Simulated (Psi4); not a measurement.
**A workflow on InH3 (SMILES [InH3])**

Aim: a geometry optimisation (singlet InH3, PBE0/def2-SVPD), then a single-point energy (doublet [InH3]+, UPBE0/def2-SVPD), then a structure relaxation (doublet [InH3]+, UPBE0/def2-SVPD), then a single-point energy (doublet [InH3]−, UPBE0/def2-SVPD), then a geometry optimisation (doublet [InH3]−, UPBE0/def2-SVPD) of H3In. 

Program for the calculation: Psi4 1.11.

## (1) Starting point

InH3: 4 atoms, total charge 0, spin state singlet. As SMILES, `[InH3]`. Geometry: relaxed at PBE0-D4/def2-TZVP. The run starts from this shape.

Bond lengths: In1–H2 1.724 Å, In1–H3 1.724 Å, In1–H4 1.724 Å. Angles: H2–In1–H3 120.0°, H2–In1–H4 120.0°, H3–In1–H4 120.0°.

## (2) A structure relaxation at PBE0/def2-SVPD (density fitting, core potential) (run 1)

input.inp reads:

```
memory 1600 MB

molecule molecule1 {
  In
  H 1 r2
  H 1 r3 2 a3
  H 1 r4 3 a4 2 d4

  r2 = 1.724079
  r3 = 1.723989
  a3 = 120.00054
  r4 = 1.724057
  a4 = 119.99935
  d4 = 179.99752
  symmetry c1
}

set {
  basis def2-SVPD
  reference rks
}

result, w = opt("pbe0", return_wfn=True)
```

The run is started by

```sh
$ psi4 -n 1 input.inp input.out
```

input.out (excerpt; [...] marks lines left out):

```text
[...]
    !!!  WARNING: ECP capability is in beta. Please check occupations closely.  !!!
[...]
  Running in c1 symmetry.
[...]
  Nuclear repulsion =   19.868850484420168
[...]
  Multiplicity = 1
[...]
  Nalpha       = 12
  Nbeta        = 12
[...]
    Number of basis functions: 56
[...]
   @DF-RKS iter   1:  -191.79192295410553   -8.21750e-01   6.40231e-03 ADIIS/DIIS
[...]
   @DF-RKS iter   6:  -191.87619448231652   -9.94760e-13   4.03590e-09 DIIS
[...]
  @DF-RKS Final Energy:  -191.87619448231652
   => Energetics <=
    Nuclear Repulsion Energy =             19.7909780344854340
    One-Electron Energy =                -375.8106485469419908
    Two-Electron Energy =                 177.7128030221318511
    DFT Exchange-Correlation Energy =     -13.5693269919917956
    Empirical Dispersion Energy =           0.0000000000000000
    VV10 Nonlocal Energy =                  0.0000000000000000
    Total Energy =                       -191.8761944823165209
[...]
  -Total Gradient:
     Atom            X                  Y                   Z
    ------   -----------------  -----------------  -----------------
       1        0.000347785429    -0.000008252385     0.000005604640
       2       -0.000115603887    -0.000011143380     0.000003688490
       3       -0.000116058062     0.000015799219    -0.000009277584
       4       -0.000115876494    -0.000007191418    -0.000001901083
[...]
    Final optimized geometry and variables:
    Molecular point group: c1
    Full point group: C1
    Geometry (in Angstrom), charge = 0, multiplicity = 1:
    IN
    H             1          r2
    H             1          r3      2          a3
    H             1          r4      3          a4      2          d4
    a3        =  120.0013583103
    a4        =  119.9987710884
    d4        =  179.5206000211
    r2        =    1.7308065031
    r3        =    1.7308542826
    r4        =    1.7308156103
[...]
```

The script printed:

```text
Optimizer: Optimization complete!
```

Run time: 17 s. Hardware: 1 thread of Intel Xeon Platinum 8259CL at 2.50GHz (Skylake/Cascade Lake), shared host; peak memory 0.39 GiB.

Steps, from the record of the run:

| step | energy from the first frame kept (eV) | largest force (eV/Å) |
| --- | --- | --- |
| 0 | 0.0000 | 0.0830 |
| 1 | -0.0008 | 0.0222 |
| 2 | -0.0008 | 0.0179 |

After the run. Bond lengths: In1–H2 1.731 Å, In1–H3 1.731 Å, In1–H4 1.731 Å. Angles: H2–In1–H3 120.0°, H2–In1–H4 120.0°, H3–In1–H4 120.0°.

## (3) The doublet cation: the energy at UPBE0/def2-SVPD (density fitting, core potential) (run 2)

input.dat reads:

```
memory 1600 mb

molecule {
  1 2
  In
  H 1 R2
  H 1 R3 2 A3
  H 1 R4 2 A4 3 D4

  R2 = 1.730806
  R3 = 1.730855
  A3 = 120.00136
  R4 = 1.730816
  A4 = 119.99815
  D4 = -179.52062
  symmetry c1
}

set reference uks

energy("pbe0/def2-SVPD")
```

The run is started by

```sh
$ psi4 -i input.dat -o output.dat -n 1
```

output.dat (excerpt; [...] marks lines left out):

```text
[...]
    !!!  WARNING: ECP capability is in beta. Please check occupations closely.  !!!
[...]
  Running in c1 symmetry.
[...]
  Nuclear repulsion =   19.790975732295433
[...]
  Multiplicity = 2
[...]
  Nalpha       = 12
  Nbeta        = 11
[...]
    Number of basis functions: 56
[...]
   @DF-UKS iter   1:  -191.44089183114070   -4.73823e-01   5.13211e-03 DIIS/ADIIS
[...]
   @DF-UKS iter   9:  -191.48942222847100   -2.33419e-08   4.35825e-07 DIIS
[...]
   @S^2 Observed:                7.621100160E-01
[...]
  @DF-UKS Final Energy:  -191.48942222847100
   => Energetics <=
    Nuclear Repulsion Energy =             19.7909757322954327
    One-Electron Energy =                -369.1603679150163089
    Two-Electron Energy =                 171.2409412070595351
    DFT Exchange-Correlation Energy =     -13.3609712528096356
    Empirical Dispersion Energy =           0.0000000000000000
    VV10 Nonlocal Energy =                  0.0000000000000000
    Total Energy =                       -191.4894222284709997
[...]
```

Run time: 8.1 s. Hardware: 1 thread of Intel Xeon Platinum 8259CL at 2.50GHz (Skylake/Cascade Lake), shared host; peak memory 0.34 GiB.

## (4) The doublet cation: a geometry optimisation at UPBE0/def2-SVPD (density fitting) (run 3)

h3in.xyz reads:

```xyz
4
H3In
In     0.013982    -0.015090    -0.005168
H      0.417149     1.521984     0.680798
H     -1.099934    -0.107682    -1.326711
H      0.715192    -1.460688     0.638474
```

h3in.py reads:

```python
import psi4

psi4.set_memory('1600 MB')
psi4.set_num_threads(1)
psi4.core.set_output_file('psi4.out', False)

with open('h3in.xyz') as f:
    atoms = ''.join(f.readlines()[2:])
m = psi4.geometry('1 2\n' + atoms + 'symmetry c1')

psi4.set_options({
    'basis': 'def2-SVPD',
    'reference': 'uks',
    'geom_maxiter': 50,
})

result, w = psi4.optimize('PBE0', molecule=m, return_wfn=True)
print('E =', round(result, 9))
m.save_xyz_file('final.xyz', False)
```

The run is started by

```sh
$ python h3in.py
```

psi4.out:

```text
gradient() will perform analytic gradient computation.

   => Loading Basis Set <=

    Name: DEF2-SVPD
    Role: ORBITAL
    Keyword: BASIS

    !!!  WARNING: ECP capability is in beta. Please check occupations closely.  !!!

         ---------------------------------------------------------
                                   SCF
                              UKS Reference
                        1 Threads,   1525 MiB Core
         ---------------------------------------------------------

  ==> Geometry <==

    Molecular point group: c1
    Full point group: C1

    Geometry (in Angstrom), charge = 1, multiplicity = 2:

       Center              X                  Y                   Z               Mass
    ------------   -----------------  -----------------  -----------------  -----------------
         IN           0.000081521739     0.000009537505    -0.000068924712   114.903878776000
         H            0.403248521739     1.537083537505     0.685897075288     1.007825032230
         H           -1.113834478261    -0.092582462495    -1.321611924712     1.007825032230
         H            0.701291521739    -1.445588462495     0.643573075288     1.007825032230

  Running in c1 symmetry.

  Rotational constants: A =      3.72242  B =      3.72218  C =      1.86117 [cm^-1]
  Rotational constants: A = 111595.22999  B = 111588.11467  C =  55796.47038 [MHz]
  Nuclear repulsion =   19.790976725093557

  Charge       = 1
  Multiplicity = 2
  Electrons    = 23
  Nalpha       = 12
  Nbeta        = 11

  ==> Algorithm <==

  SCF Algorithm Type is DF.
  DIIS enabled.
  MOM disabled.
  Fractional occupation disabled.
  Guess Type is SAD.
  Energy threshold   = 1.00e-08
  Density threshold  = 1.00e-08
  Integral threshold = 1.00e-12

  ==> Primary Basis <==

  Basis Set: DEF2-SVPD
    Blend: DEF2-SVPD
    Number of shells: 24
    Number of basis functions: 56
    Number of Cartesian functions: 59
    Spherical Harmonics?: true
    Max angular momentum: 2

  Core potential: DEF2-SVPD
    Number of shells: 4
    Number of ECP primitives: 18
    Number of ECP core electrons: 28
    Max angular momentum: 3

  ==> DFT Potential <==

   => LibXC <=

    Version 7.1.2

   => Composite Functional: PBE0 <=

    PBE0 Hyb-GGA Exchange-Correlation Functional

    Deriv               =              1
    GGA                 =           TRUE
    Meta                =          FALSE

    Exchange Hybrid     =           TRUE
    MP2 Hybrid          =          FALSE

   => Exchange Functionals <=

    0.7500   Perdew, Burke & Ernzerhof

   => Exact (HF) Exchange <=

    0.2500               HF

   => Correlation Functionals <=

    1.0000   Perdew, Burke & Ernzerhof

   => LibXC Density Thresholds  <==

    XC_HYB_GGA_XC_PBEH:  1.00E-15

   => Molecular Quadrature <=

    Radial Scheme          =       TREUTLER
    Pruning Scheme         =           NONE
    Nuclear Scheme         =       TREUTLER

    Blocking Scheme        =         OCTREE
    BS radius alpha        =              1
    Pruning alpha          =              1
    Radial Points          =             75
    Spherical Points       =            302
    Total Points           =          88201
    Total Blocks           =            706
    Max Points             =            256
    Max Functions          =             56
    Weights Tolerance      =       1.00E-15

   => Loading Basis Set <=

    Name: (DEF2-SVPD AUX)
    Role: JKFIT
    Keyword: DF_BASIS_SCF

  ==> Integral Setup <==

  DFHelper Memory: AOs need 0.008 GiB; user supplied 0.979 GiB.
  SCF_SUBTYPE=INCORE selected. In-core MEM_DF algorithm will be used.
  Using in-core AOs.

  ==> MemDFJK: Density-Fitted J/K Matrices <==

    J tasked:                   Yes
    K tasked:                   Yes
    wK tasked:                   No
    Memory [MiB]:              1002
    Algorithm:                 Core
    Schwarz Cutoff:           1E-12
    Mask sparsity (%):       0.0000
    Fitting Condition:        1E-10

   => Auxiliary Basis Set <=

  Basis Set: (DEF2-SVPD AUX)
    Blend: DEF2-UNIVERSAL-JKFIT
    Number of shells: 64
    Number of basis functions: 272
    Number of Cartesian functions: 369
    Spherical Harmonics?: true
    Max angular momentum: 5

  Cached 100.0% of DFT collocation blocks in 0.139 [GiB].

  Minimum eigenvalue in the overlap matrix is 4.6594007722E-03.
  Reciprocal condition number of the overlap matrix is 9.1669725079E-04.
    Using symmetric orthogonalization.

  ==> Pre-Iterations <==

  SCF Guess: Superposition of Atomic Densities via on-the-fly atomic UHF (no occupation information).

   -------------------------
    Irrep   Nso     Nmo
   -------------------------
     A         56      56
   -------------------------
    Total      56      56
   -------------------------

  ==> Iterations <==

                           Total Energy        Delta E     RMS |[F,P]|

   @DF-UKS iter SAD:  -190.96219553780560   -1.90962e+02   0.00000e+00
[... 1 line left out ...]
   @DF-UKS iter   2:  -191.46460029949321   -2.30934e-02   4.05795e-03 ADIIS/DIIS
[... 1 line left out ...]
   @DF-UKS iter   4:  -191.48931066340850   -3.38750e-04   1.32026e-04 ADIIS/DIIS
[... 1 line left out ...]
   @DF-UKS iter   6:  -191.48942065948722   -2.99481e-05   2.69751e-05 DIIS
[... 1 line left out ...]
   @DF-UKS iter   8:  -191.48942356275100   -2.38040e-07   2.55569e-06 DIIS
[... 1 line left out ...]
   @DF-UKS iter  10:  -191.48942364088322   -2.85004e-08   1.40573e-06 DIIS
[... 1 line left out ...]
   @DF-UKS iter  12:  -191.48942378631108   -1.16243e-07   1.06162e-06 DIIS
[... 1 line left out ...]
   @DF-UKS iter  14:  -191.48942397693611   -1.18753e-08   6.27946e-08 DIIS
[... 1 line left out ...]
   @DF-UKS iter  16:  -191.48942397699196   -2.13163e-12   5.19030e-09 DIIS
[... 9 lines left out ...]
   @Spin Contamination Metric:   1.210774817E-02
[... 1 line left out ...]
   @S^2 Observed:                7.621077482E-01
[... 1 line left out ...]
   @S   Observed:                5.000000000E-01
[... 41 lines left out ...]
  @DF-UKS Final Energy:  -191.48942397699196
[... 4 lines left out ...]
    One-Electron Energy =                -369.1603171929765494
[... 1 line left out ...]
    DFT Exchange-Correlation Energy =     -13.3609699139042348
[... 1 line left out ...]
    VV10 Nonlocal Energy =                  0.0000000000000000
[... 24 lines left out ...]
 Dipole X            :         -0.3639391           -0.0143288           -0.3782679
[... 1 line left out ...]
 Dipole Z            :         -0.4657429            0.0121147           -0.4536282
[... 144 lines left out ...]
	                                 ==> Convergence Check <==
[... 6 lines left out ...]
	   Step    Total Energy     Delta E     Max Force     RMS Force      Max Disp      RMS Disp
[... 68 lines left out ...]
    Weights Tolerance      =       1.00E-15
[... 21 lines left out ...]
   @DF-UKS iter   0:  -191.52962055513811   -1.91530e+02   1.78820e-03
[... 1 line left out ...]
   @DF-UKS iter   2:  -191.52448632163183   -2.11585e-04   1.17119e-04 ADIIS/DIIS
[... 1 line left out ...]
   @DF-UKS iter   4:  -191.52452687956423   -4.02796e-06   9.95816e-06 DIIS
[... 1 line left out ...]
   @DF-UKS iter   6:  -191.52452743858225   -2.78738e-08   4.61542e-07 DIIS
[... 1 line left out ...]
   @DF-UKS iter   8:  -191.52452743944048   -4.67253e-11   2.83641e-08 DIIS
[... 1 line left out ...]
  Energy and wave function converged.
[... 9 lines left out ...]
   @S^2 Expected:                7.500000000E-01
[... 1 line left out ...]
   @S   Expected:                5.000000000E-01
[... 2 lines left out ...]
    Final Occupation by Irrep:
[... 10 lines left out ...]
    Nuclear Repulsion Energy =             19.0557713609547399
[... 1 line left out ...]
    Two-Electron Energy =                 170.6868363658068972
[... 1 line left out ...]
    Empirical Dispersion Energy =           0.0000000000000000
[... 1 line left out ...]
    Total Energy =                       -191.5245274394441708
[... 24 lines left out ...]
 Dipole Y            :          0.1335229           -0.1564355           -0.0229126
[... 42 lines left out ...]
    Weights Tolerance      =       1.00E-15
[... 9 lines left out ...]
	total time  =          1 seconds =       0.02 minutes

    			-----------------------------------------

    			 OPTKING 3.0: for geometry optimizations

    			        with contributions from

    			-----------------------------------------

	                            ===> Fragment 1 <==

	 Z (Atomic Numbers)          Masses                          Geom
	      49.000000            114.903879         0.02004073  0.00168189  0.02385635
	       1.000000             1.007825         -0.16392864  3.13989797  0.22217136
	       1.000000             1.007825         -2.58078256 -0.21628586 -3.07395727
	       1.000000             1.007825          0.45983294 -3.11536725  0.13188238

	 - Coordinate -           - BOHR/RAD -       - ANG/DEG -
	 R(1,2)           =         3.149853           1.666830
	 R(1,3)           =         4.050709           2.143543
	 R(1,4)           =         3.149775           1.666789
[... 5 lines of this table left out ...]
	 O(4,1,2,3)       =         0.000341           0.019560

gradient() will perform analytic gradient computation.

  ==> Iterations <==

                           Total Energy        Delta E     RMS |[F,P]|

   @DF-UKS iter   0:  -191.52452743963974   -1.91525e+02   1.25850e-09
   @DF-UKS iter   1:  -191.52452743963980   -5.68434e-14   8.12707e-10 DIIS
  Energy and wave function converged.

  ==> Post-Iterations <==

   Electrons on quadrature grid:
      Nalpha   =   12.0000007351 ; deviation = 7.351e-07
      Nbeta    =   11.0000009424 ; deviation = 9.424e-07
      Ntotal   =   23.0000016775 ; deviation = 1.678e-06

   @Spin Contamination Metric:   2.912183912E-03
   @S^2 Expected:                7.500000000E-01
   @S^2 Observed:                7.529121839E-01
   @S   Expected:                5.000000000E-01
   @S   Observed:                5.000000000E-01

    Orbital Energies [Eh]
    ---------------------

    Alpha Occupied:

       1A     -4.991426     2A     -3.389033     3A     -3.388137
       4A     -3.377727     5A     -1.061514     6A     -1.058953
       7A     -1.057230     8A     -1.048687     9A     -1.047967
      10A     -0.699911    11A     -0.576132    12A     -0.572552

    Alpha Virtual:

      13A     -0.286634    14A     -0.245099    15A     -0.217538
      16A     -0.122033    17A     -0.116182    18A     -0.097748
      19A     -0.091653    20A     -0.065254    21A     -0.058277
[... 11 lines of this table left out ...]
      55A     17.129450    56A     60.906629

    Beta Occupied:

       1A     -4.990522     2A     -3.388824     3A     -3.386514
       4A     -3.376760     5A     -1.059544     6A     -1.056477
       7A     -1.056332     8A     -1.048441     9A     -1.047155
      10A     -0.669898    11A     -0.565525

    Beta Virtual:

      12A     -0.371023    13A     -0.283480    14A     -0.237167
      15A     -0.164788    16A     -0.112768    17A     -0.100511
      18A     -0.090290    19A     -0.080885    20A     -0.062754
[... 11 lines of this table left out ...]
      54A     16.340572    55A     17.130317    56A     60.907013

    Final Occupation by Irrep:
              A
    DOCC [    11 ]
    SOCC [     1 ]
    NA   [    12 ]
    NB   [    11 ]

  @DF-UKS Final Energy:  -191.52452743963980

   => Energetics <=

    Nuclear Repulsion Energy =             19.0557713609547399
    One-Electron Energy =                -367.9034319362552878
    Two-Electron Energy =                 170.6868357758487207
    DFT Exchange-Correlation Energy =     -13.3637026401879684
    Empirical Dispersion Energy =           0.0000000000000000
    VV10 Nonlocal Energy =                  0.0000000000000000
    Total Energy =                       -191.5245274396397974

  UHF NO Occupations:
  HONO-2 :   10  A 1.9999476
  HONO-1 :   11  A 1.9986074
  HONO-0 :   12  A 1.0000000
  LUNO+0 :   13  A 0.0013926
  LUNO+1 :   14  A 0.0000524
  LUNO+2 :   15  A 0.0000055
  LUNO+3 :   16  A 0.0000037

Computation Completed

Properties will be evaluated at   0.000000,   0.000000,   0.000000 [a0]

Properties computed using the SCF density matrix

 Multipole Moments:

 ------------------------------------------------------------------------------------
     Multipole            Electronic (a.u.)      Nuclear  (a.u.)        Total (a.u.)
 ------------------------------------------------------------------------------------

 L = 1.  Multiply by 2.5417464519 to convert [e a0] to [Debye]
 Dipole X            :          1.5917174           -1.8640230           -0.2723055
 Dipole Y            :          0.1335227           -0.1564355           -0.0229127
 Dipole Z            :          1.8943356           -2.2189202           -0.3245846
 Magnitude           :                                                    0.4243000

 ------------------------------------------------------------------------------------

	total time  =          2 seconds =       0.03 minutes

         ------------------------------------------------------------
                                   SCF GRAD
         ------------------------------------------------------------

   => Molecular Quadrature <=

    Radial Scheme          =       TREUTLER
    Pruning Scheme         =           NONE
    Nuclear Scheme         =       TREUTLER

    Blocking Scheme        =         OCTREE
    BS radius alpha        =              1
    Pruning alpha          =              1
    Radial Points          =             75
    Spherical Points       =            302
    Total Points           =          88150
    Total Blocks           =            700
    Max Points             =            256
    Max Functions          =             56
    Weights Tolerance      =       1.00E-15

  -Total Gradient:
     Atom            X                  Y                   Z
    ------   -----------------  -----------------  -----------------
       1       -0.003001285210    -0.000270733074    -0.003602014584
       2        0.000239317626    -0.002927290819    -0.000092545959
       3        0.003113743025     0.000257927271     0.003709535223
       4       -0.000349527878     0.002940463776    -0.000012252511

	total time  =          2 seconds =       0.03 minutes

    			-----------------------------------------

    			 OPTKING 3.0: for geometry optimizations

    			        with contributions from

    			-----------------------------------------

	                            ===> Fragment 1 <==

	 Z (Atomic Numbers)          Masses                          Geom
	      49.000000            114.903879         0.02004073  0.00168189  0.02385635
	       1.000000             1.007825         -0.16392864  3.13989797  0.22217136
	       1.000000             1.007825         -2.58078256 -0.21628586 -3.07395727
	       1.000000             1.007825          0.45983294 -3.11536725  0.13188238

	 - Coordinate -           - BOHR/RAD -       - ANG/DEG -
	 R(1,2)           =         3.149853           1.666830
	 R(1,3)           =         4.050709           2.143543
	 R(1,4)           =         3.149775           1.666789
[... 6 lines of this table left out ...]
	 l(2,1,4)         =         3.141593         180.000000

[set-up sections that repeat, and orbital energies of the middle runs, are left out above]
```

Standard output:

```text
Some dependencies such as QCElemental have not yet finished migration to pydantic v2. If issues are encountered please downgrade pydantic or upgrade QCElemental as appropriate
	Change in internal coordinate of 5.98e-01 exceeds limit of 5.00e-01.
	Skipping Hessian update for step 1.
	Change in internal coordinate of 7.22e-01 exceeds limit of 5.00e-01.
	Skipping Hessian update for step 2.
	Change in internal coordinate of 9.20e-01 exceeds limit of 5.00e-01.
	Skipping Hessian update for step 1.

	The following linear bends have been detected:
 L(2,1,4), missing.
	 l(2,1,4), missing.

AlgError: Exception created. Mesg: New linear angles
AlgError: Linear bends detected.
 L(2,1,4)
 l(2,1,4)
 Caught AlgError exception

AlgError: Exception created. Mesg: no derivative B matrices for out-of-plane angles
ValueError: operands could not be broadcast together with shapes (9,) (10,)
```

Run time: 38 s. Hardware: 1 thread of Intel Xeon Platinum 8259CL at 2.50GHz (Skylake/Cascade Lake), shared host; peak memory 0.39 GiB.

The job stopped with an error part of the way.

[end of part 1 of 2]
